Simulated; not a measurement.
# Cl₂GeH₄Si (built from SMILES Cl[SiH](Cl)[GeH3]): search for a transition state

Aim: find the saddle point of a extrusion of a silylene or germylene that is to form Ge1–H3 and break Ge1–Si2, Si2–H3, prove it by its vibrations, and relax downhill on both sides to see what it joins.

The runs use an electronic-structure code, Gaussian basis; PBE0-D4, def2-SVP first, then def2-TZVP.

21 further runs of the same task are left out: 21 set aside as unsound or not needed.

## 1. The starting structure

The guess: 8 atoms, charge 0, spin multiplicity 1.

Atoms are counted from 1 here; the program's logs count them from 0.

Bond lengths: Ge1–Si2 2.703 Å, Ge1–H6 1.494 Å, Ge1–H7 1.494 Å, Ge1–H8 1.528 Å, Si2–Cl4 2.069 Å, Si2–Cl5 2.067 Å. Angles: Si2–Ge1–H6 86.0°, Si2–Ge1–H7 84.8°, Si2–Ge1–H8 148.9°, H6–Ge1–H7 116.6°, H6–Ge1–H8 109.7°, H7–Ge1–H8 109.7°, Ge1–Si2–Cl4 117.5°, Ge1–Si2–Cl5 112.3°, Cl4–Si2–Cl5 102.2°.

Geometry (Å):

```xyz
8

Ge    0.0819    0.1388    1.3051
Si   -0.4362    0.4087   -1.3342
H     0.4170   -0.9323   -0.3325
Cl   -1.4630   -1.1252   -2.2685
Cl    1.2899    0.5321   -2.4651
H    -1.3980    0.2045    1.4968
H     0.7963    1.4427    1.1599
H     0.7122   -0.6692    2.4385
```

Distances that are to change: Ge1–H3 1.99 Å, Ge1–Si2 2.70 Å, Si2–H3 1.88 Å.

## 2. Constrained relaxation of the guess

Contents of hold/in.yaml:

```yaml
crystal:
  periodic: [false, false, false]
  atoms:
    - {symbol: Ge, position_ang: [0.081900, 0.138800, 1.305100]}
    - {symbol: Si, position_ang: [-0.436200, 0.408700, -1.334200]}
    - {symbol: H, position_ang: [0.417000, -0.932300, -0.332500]}
    - {symbol: Cl, position_ang: [-1.463000, -1.125200, -2.268500]}
    - {symbol: Cl, position_ang: [1.289900, 0.532100, -2.465100]}
    - {symbol: H, position_ang: [-1.398000, 0.204500, 1.496800]}
    - {symbol: H, position_ang: [0.796300, 1.442700, 1.159900]}
    - {symbol: H, position_ang: [0.712200, -0.669200, 2.438500]}
basis:
  gaussian: {orbitals: def2-SVP}
hamiltonian: {xc: pbe0, dispersion: d4}
relax: {f_tol: 0.08, max_steps: 120, escape_saddle: false, constraints: [{distance: [0, 2]}, {distance: [0, 1]}, {distance: [1, 2]}]}
```

The command line of these runs was not kept.

After this run come: Saddle search in the small basis; Saddle search in triple zeta; Vibrations at the point found; Relaxing after a step of 0.30 Å one way along the mode; Relaxing after a step of 0.30 Å the other way along the mode.

What does the calculation give? Wanted: imaginary mode; barrier from the start side; barrier from the end side; energy of the step; pairs that change; zero-point energy at the saddle.

**Answer**, as computed:

| quantity | value |
| --- | --- |
| imaginary mode | 482i cm⁻¹ |
| barrier from the start side | 232.8 kJ/mol |
| barrier from the end side | 81.1 kJ/mol |
| energy of the step | +151.7 kJ/mol |
| pairs that change | Ge1–H3 formed, Ge1–Si2 broken, Si2–H3 broken |
| zero-point energy at the saddle | 0.913 eV |

What this shows: One imaginary mode, 482i cm⁻¹, makes this a first-order saddle. The two relaxations end on the structures that were planned. At PBE0-D4/def2-TZVP the electronic barrier is 232.8 kJ/mol, about 94 kT at 298 K, and the step runs 151.7 kJ/mol uphill. These are plain relaxations, not an intrinsic reaction coordinate.

Time and hardware: 97 of the runs behind this (inputs of 3 to 8 atoms) needed 0.25 s to 2.1 min of wall time each (median 3.2 s), on 4 threads (processor not recorded). Among them: PBE0-D4/def2-TZVP relaxation (2 runs, 3 to 5 atoms), 1.6 to 3.6 s each; PBE0-D4/def2-SVP (8 atoms), 8 s; PBE0-D4/def2-TZVP (2 runs, 8 atoms), 56 to 96 s each; PBE0-D4/def2-TZVP vibrational analysis (5 runs, 3 to 8 atoms), 4.4 s to 1.9 min each. This isn't a like-for-like benchmark. The program was a development build.
